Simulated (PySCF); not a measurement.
# TMS (C₄H₁₂Si): NMR shifts in solvents, part 2 of 2

PySCF 2.14.0. Atoms count from 0.

### 8 Shielding tensors: B3LYP/pcSseg-1 in methanol

The job: settings as JSON, then the geometry in Å.

```
{"job": {"kind": "nmr", "xc": "B3LYP", "basis": "pcSseg-1", "solvent": "methanol", "pop": false}, "charge": 0, "multiplicity": 1}
C     -0.406572    -1.213421    -1.419378
Si    -0.001168    -0.000673    -0.001754
C      0.008130     1.785545    -0.675355
C     -1.319794    -0.154927     1.370252
C      1.716091    -0.415535     0.721562
H     -1.379676    -1.003559    -1.853159
H     -0.418731    -2.241638    -1.070248
H      0.327027    -1.147965    -2.217335
H      0.242457     2.501867     0.106393
H     -0.958122     2.057909    -1.089187
H      0.746490     1.907664    -1.462097
H     -2.312057     0.075313     0.994143
H     -1.350945    -1.160472     1.779082
H     -1.116988     0.525824     2.191677
H      1.746276    -1.426357     1.117085
H      2.493128    -0.336762    -0.032799
H      1.977455     0.259220     1.531210
```

Level: GIAO B3LYP/pcSseg-1 NMR shielding, non-relativistic, IEF-PCM methanol.

Log:

```text
coarse grid: 13408 points
cycle   1  E = -449.0407338474  dE =  5.051e-03  |g| = 6.628e-01  |ddm| = 3.449e+00
cycle   2  E = -449.0012575440  dE =  3.948e-02  |g| = 7.597e-01  |ddm| = 1.102e+00
cycle   3  E = -449.1530071454  dE = -1.517e-01  |g| = 1.053e-02  |ddm| = 6.194e-01
cycle   4  E = -449.1530341582  dE = -2.701e-05  |g| = 6.376e-03  |ddm| = 2.373e-02
cycle   5  E = -449.1530456329  dE = -1.147e-05  |g| = 3.373e-04  |ddm| = 8.492e-03
cycle   6  E = -449.1530456496  dE = -1.676e-08  |g| = 8.035e-05  |ddm| = 4.376e-04
final grid: 121224 points
cycle   7  E = -449.1894490460  dE = -2.604e-05  |g| = 6.850e-03  |ddm| = 1.789e-02
cycle   8  E = -449.1894447317  dE =  4.314e-06  |g| = 7.992e-03  |ddm| = 1.194e-02
cycle   9  E = -449.1894610389  dE = -1.631e-05  |g| = 2.549e-04  |ddm| = 6.242e-03
cycle  10  E = -449.1894610472  dE = -8.299e-09  |g| = 6.644e-05  |ddm| = 2.842e-04
cycle  11  E = -449.1894610481  dE = -9.616e-10  |g| = 1.535e-05  |ddm| = 9.925e-05
converged SCF energy = -449.1894610481

GIAO shielding tensors (ppm)
atom      isotropic    diamagn.    paramagn.     s11        s22        s33       span
  0 C      182.846     253.486     -70.640    179.450    179.536    189.550     10.099
  1 Si     334.211     880.570    -546.359    333.894    334.188    334.551      0.656
  2 C      182.811     253.500     -70.689    179.388    179.499    189.547     10.158
  3 C      182.814     253.485     -70.672    179.415    179.462    189.563     10.148
  4 C      182.814     253.493     -70.679    179.380    179.500    189.562     10.182
  5 H       31.806      31.739       0.066     27.709     29.316     38.392     10.682
  6 H       31.804      31.736       0.067     27.705     29.309     38.397     10.692
  7 H       31.806      31.744       0.062     27.712     29.319     38.387     10.675
  8 H       31.811      31.761       0.050     27.717     29.324     38.391     10.674
  9 H       31.808      31.751       0.057     27.718     29.315     38.392     10.674
 10 H       31.811      31.757       0.055     27.719     29.321     38.393     10.674
 11 H       31.810      31.749       0.061     27.715     29.314     38.402     10.686
 12 H       31.807      31.747       0.060     27.714     29.312     38.396     10.682
 13 H       31.808      31.758       0.050     27.719     29.326     38.379     10.660
 14 H       31.809      31.755       0.055     27.720     29.313     38.395     10.675
 15 H       31.810      31.754       0.056     27.716     29.318     38.398     10.682
 16 H       31.812      31.764       0.048     27.721     29.327     38.388     10.667
```

Wall time 12 s (1 thread, shared host).

This run: δ C0 0.0, Si1 0.0, H5 0.00 ppm (means over like atoms).

### 9 Shielding tensors: mPW1PW91/pcSseg-1 in methanol

Same as in step 8 but for these lines:

```diff
@@ -1,2 +1,2 @@
-{"job": {"kind": "nmr", "xc": "B3LYP", "basis": "pcSseg-1", "solvent": "methanol", "pop": false}, "charge": 0, "multiplicity": 1}
+{"job": {"kind": "nmr", "xc": "mPW1PW91", "basis": "pcSseg-1", "solvent": "methanol", "pop": false}, "charge": 0, "multiplicity": 1}
 C     -0.406572    -1.213421    -1.419378
```

Method: GIAO mPW1PW91/pcSseg-1 NMR shielding, non-relativistic, IEF-PCM methanol.

Log:

```text
coarse grid: 13408 points
cycle   1  E = -449.0209845809  dE =  5.295e-03  |g| = 5.739e-01  |ddm| = 3.421e+00
cycle   2  E = -449.0116797703  dE =  9.305e-03  |g| = 6.029e-01  |ddm| = 8.958e-01
cycle   3  E = -449.1057401614  dE = -9.406e-02  |g| = 7.288e-03  |ddm| = 4.724e-01
cycle   4  E = -449.1057561071  dE = -1.595e-05  |g| = 3.377e-03  |ddm| = 1.698e-02
cycle   5  E = -449.1057590163  dE = -2.909e-06  |g| = 3.511e-04  |ddm| = 4.635e-03
final grid: 121224 points
cycle   6  E = -449.1352972383  dE = -2.773e-05  |g| = 5.969e-03  |ddm| = 1.897e-02
cycle   7  E = -449.1352959893  dE =  1.249e-06  |g| = 6.450e-03  |ddm| = 9.641e-03
cycle   8  E = -449.1353064655  dE = -1.048e-05  |g| = 1.312e-04  |ddm| = 4.743e-03
cycle   9  E = -449.1353064673  dE = -1.782e-09  |g| = 5.077e-05  |ddm| = 1.461e-04
cycle  10  E = -449.1353064677  dE = -4.263e-10  |g| = 1.048e-05  |ddm| = 7.048e-05
converged SCF energy = -449.1353064677

GIAO shielding tensors (ppm)
atom      isotropic    diamagn.    paramagn.     s11        s22        s33       span
  0 C      187.012     255.125     -68.114    183.954    184.032    193.048      9.094
  1 Si     347.674     880.799    -533.125    347.356    347.652    348.015      0.659
  2 C      186.979     255.137     -68.159    183.895    183.999    193.042      9.148
  3 C      186.981     255.124     -68.143    183.918    183.965    193.059      9.141
  4 C      186.982     255.132     -68.150    183.887    184.001    193.059      9.173
  5 H       31.737      31.749      -0.012     27.448     29.142     38.621     11.173
  6 H       31.735      31.746      -0.011     27.444     29.135     38.626     11.183
  7 H       31.737      31.754      -0.016     27.451     29.145     38.617     11.166
  8 H       31.742      31.770      -0.028     27.456     29.150     38.620     11.164
  9 H       31.740      31.761      -0.021     27.457     29.140     38.622     11.165
 10 H       31.743      31.766      -0.023     27.458     29.147     38.623     11.165
 11 H       31.742      31.759      -0.017     27.454     29.140     38.632     11.177
 12 H       31.739      31.757      -0.018     27.453     29.138     38.626     11.173
 13 H       31.740      31.768      -0.028     27.458     29.152     38.609     11.151
 14 H       31.741      31.764      -0.023     27.459     29.139     38.625     11.166
 15 H       31.742      31.764      -0.022     27.455     29.143     38.627     11.173
 16 H       31.743      31.773      -0.030     27.459     29.152     38.618     11.158
```

Wall time 11 s (1 thread, shared host).

This run: δ C0 0.0, Si1 0.0, H5 0.00 ppm (means over like atoms).

### 10 Shielding tensors: WP04/pcSseg-1 in methanol

Same as in step 9 but for these lines:

```diff
@@ -1,2 +1,2 @@
-{"job": {"kind": "nmr", "xc": "mPW1PW91", "basis": "pcSseg-1", "solvent": "methanol", "pop": false}, "charge": 0, "multiplicity": 1}
+{"job": {"kind": "nmr", "xc": "WP04", "basis": "pcSseg-1", "solvent": "methanol", "pop": false}, "charge": 0, "multiplicity": 1}
 C     -0.406572    -1.213421    -1.419378
```

Level: GIAO WP04/pcSseg-1 NMR shielding, non-relativistic, IEF-PCM methanol.

Log:

```text
coarse grid: 13408 points
cycle   1  E = -456.5954796634  dE = -3.734e-02  |g| = 8.994e-01  |ddm| = 3.574e+00
cycle   2  E = -456.5062242240  dE =  8.926e-02  |g| = 1.037e+00  |ddm| = 1.462e+00
cycle   3  E = -456.7983752913  dE = -2.922e-01  |g| = 3.513e-02  |ddm| = 8.542e-01
cycle   4  E = -456.7985421181  dE = -1.668e-04  |g| = 4.956e-03  |ddm| = 2.418e-02
cycle   5  E = -456.7985456185  dE = -3.500e-06  |g| = 1.448e-03  |ddm| = 5.284e-03
final grid: 121224 points
cycle   6  E = -456.8406896760  dE = -4.760e-05  |g| = 9.554e-03  |ddm| = 2.656e-02
cycle   7  E = -456.8406803855  dE =  9.291e-06  |g| = 1.128e-02  |ddm| = 1.727e-02
cycle   8  E = -456.8407132011  dE = -3.282e-05  |g| = 5.566e-04  |ddm| = 8.892e-03
cycle   9  E = -456.8407132524  dE = -5.135e-08  |g| = 1.150e-04  |ddm| = 6.539e-04
cycle  10  E = -456.8407132557  dE = -3.292e-09  |g| = 2.459e-05  |ddm| = 1.715e-04
cycle  11  E = -456.8407132559  dE = -1.662e-10  |g| = 5.493e-06  |ddm| = 2.975e-05
converged SCF energy = -456.8407132559

GIAO shielding tensors (ppm)
atom      isotropic    diamagn.    paramagn.     s11        s22        s33       span
  0 C      175.943     255.843     -79.900    173.037    173.112    181.681      8.644
  1 Si     334.208     883.754    -549.547    333.908    334.186    334.529      0.621
  2 C      175.922     255.860     -79.938    172.996    173.090    181.681      8.685
  3 C      175.922     255.846     -79.923    173.016    173.053    181.698      8.681
  4 C      175.926     255.853     -79.926    172.987    173.095    181.697      8.709
  5 H       31.974      32.356      -0.382     28.071     29.591     38.259     10.188
  6 H       31.972      32.353      -0.382     28.067     29.585     38.263     10.196
  7 H       31.974      32.362      -0.387     28.074     29.594     38.255     10.181
  8 H       31.979      32.381      -0.402     28.078     29.599     38.258     10.180
  9 H       31.977      32.368      -0.392     28.080     29.590     38.260     10.180
 10 H       31.979      32.375      -0.395     28.081     29.596     38.261     10.181
 11 H       31.979      32.367      -0.388     28.078     29.590     38.269     10.191
 12 H       31.976      32.365      -0.390     28.076     29.588     38.264     10.188
 13 H       31.976      32.378      -0.401     28.080     29.601     38.248     10.168
 14 H       31.978      32.373      -0.395     28.081     29.589     38.263     10.181
 15 H       31.979      32.372      -0.394     28.078     29.593     38.265     10.188
 16 H       31.980      32.384      -0.404     28.082     29.602     38.256     10.175
```

Run time: 15 s. Hardware: 1 thread, shared host.

In short: δ C0 0.0, Si1 0.0, H5 0.00 ppm (means over like atoms).

### 11 NMR shieldings: B97-2/pcSseg-1 in methanol

Same as in step 10 but for these lines:

```diff
@@ -1,2 +1,2 @@
-{"job": {"kind": "nmr", "xc": "WP04", "basis": "pcSseg-1", "solvent": "methanol", "pop": false}, "charge": 0, "multiplicity": 1}
+{"job": {"kind": "nmr", "xc": "B97-2", "basis": "pcSseg-1", "solvent": "methanol", "pop": false}, "charge": 0, "multiplicity": 1}
 C     -0.406572    -1.213421    -1.419378
```

Method: GIAO B97-2/pcSseg-1 NMR shielding, non-relativistic, IEF-PCM methanol.

Log:

```text
coarse grid: 13408 points
cycle   1  E = -449.0052755055  dE = -1.823e-02  |g| = 5.790e-01  |ddm| = 3.435e+00
cycle   2  E = -448.9903878601  dE =  1.489e-02  |g| = 6.254e-01  |ddm| = 9.409e-01
cycle   3  E = -449.0932769626  dE = -1.029e-01  |g| = 7.317e-03  |ddm| = 5.025e-01
cycle   4  E = -449.0932899683  dE = -1.301e-05  |g| = 4.812e-03  |ddm| = 1.932e-02
cycle   5  E = -449.0932968610  dE = -6.893e-06  |g| = 4.577e-04  |ddm| = 6.621e-03
final grid: 121224 points
cycle   6  E = -449.1146236864  dE = -4.432e-05  |g| = 3.187e-03  |ddm| = 2.075e-02
cycle   7  E = -449.1146240788  dE = -3.924e-07  |g| = 1.719e-03  |ddm| = 3.458e-03
cycle   8  E = -449.1146245336  dE = -4.548e-07  |g| = 4.848e-04  |ddm| = 1.656e-03
cycle   9  E = -449.1146245957  dE = -6.212e-08  |g| = 6.697e-05  |ddm| = 4.750e-04
cycle  10  E = -449.1146245965  dE = -8.364e-10  |g| = 1.880e-05  |ddm| = 6.594e-05
converged SCF energy = -449.1146245965

GIAO shielding tensors (ppm)
atom      isotropic    diamagn.    paramagn.     s11        s22        s33       span
  0 C      187.116     254.888     -67.773    184.138    184.215    192.994      8.856
  1 Si     354.212     880.966    -526.754    353.903    354.189    354.544      0.641
  2 C      187.083     254.901     -67.817    184.080    184.182    192.988      8.909
  3 C      187.085     254.887     -67.802    184.102    184.148    193.005      8.902
  4 C      187.087     254.895     -67.808    184.072    184.184    193.005      8.933
  5 H       31.795      31.828      -0.033     27.559     29.226     38.601     11.041
  6 H       31.793      31.825      -0.031     27.555     29.219     38.606     11.051
  7 H       31.795      31.832      -0.037     27.562     29.229     38.596     11.034
  8 H       31.800      31.849      -0.049     27.567     29.234     38.600     11.033
  9 H       31.798      31.839      -0.042     27.568     29.224     38.601     11.033
 10 H       31.801      31.845      -0.044     27.569     29.231     38.603     11.034
 11 H       31.800      31.838      -0.038     27.565     29.223     38.611     11.046
 12 H       31.797      31.835      -0.039     27.563     29.221     38.605     11.042
 13 H       31.798      31.846      -0.049     27.569     29.235     38.588     11.020
 14 H       31.799      31.843      -0.044     27.569     29.223     38.604     11.034
 15 H       31.800      31.842      -0.043     27.565     29.227     38.607     11.041
 16 H       31.801      31.852      -0.051     27.570     29.236     38.597     11.027
```

Wall time 13 s (1 thread, shared host).

This run: δ C0 0.0, Si1 0.0, H5 0.00 ppm (means over like atoms).

### 12 Side by side: NMR shifts

Isotropic shieldings (ppm), means over like atoms, with basis size and wall time:

| run | C0 | H5 | Si1 | functions | time |
| --- | --- | --- | --- | --- | --- |
| BLYP/pcSseg-1 in methanol | 178.9 | 31.78 | 318.7 | 152 | 10 s |
| BP86/pcSseg-1 in methanol | 183.2 | 31.68 | 329.6 | 152 | 10 s |
| OPBE/pcSseg-1 in methanol | 188.4 | 31.64 | 356.3 | 152 | 10 s |
| KT2/pcSseg-1 in methanol | 186.5 | 31.60 | 357.2 | 152 | 10 s |
| KT3/pcSseg-1 in methanol | 185.5 | 31.74 | 361.4 | 152 | 10 s |
| B97-D/pcSseg-1 in methanol | 182.6 | 31.83 | 342.9 | 152 | 10 s |
| B3LYP/pcSseg-1 in methanol | 182.8 | 31.81 | 334.2 | 152 | 12 s |
| mPW1PW91/pcSseg-1 in methanol | 187.0 | 31.74 | 347.7 | 152 | 11 s |
| WP04/pcSseg-1 in methanol | 175.9 | 31.98 | 334.2 | 152 | 15 s |
| B97-2/pcSseg-1 in methanol | 187.1 | 31.80 | 354.2 | 152 | 13 s |

### 13 Summary of results

The summary covers parts 1 to 2.

```
                                                                            quantity                             value
shieldings of C, H, Si (BLYP/pcSseg-1, methanol, a mean where the table joins atoms)  C0 178.9, H5 31.8, Si1 318.7 ppm
                                                       range of the shielding of Si1                318.7 to 361.4 ppm
```

In ppm, Si1 moves most: its shielding spreads over 42.8 ppm, from 318.7 (BLYP/pcSseg-1 in methanol) to 361.4 (KT3/pcSseg-1 in methanol).
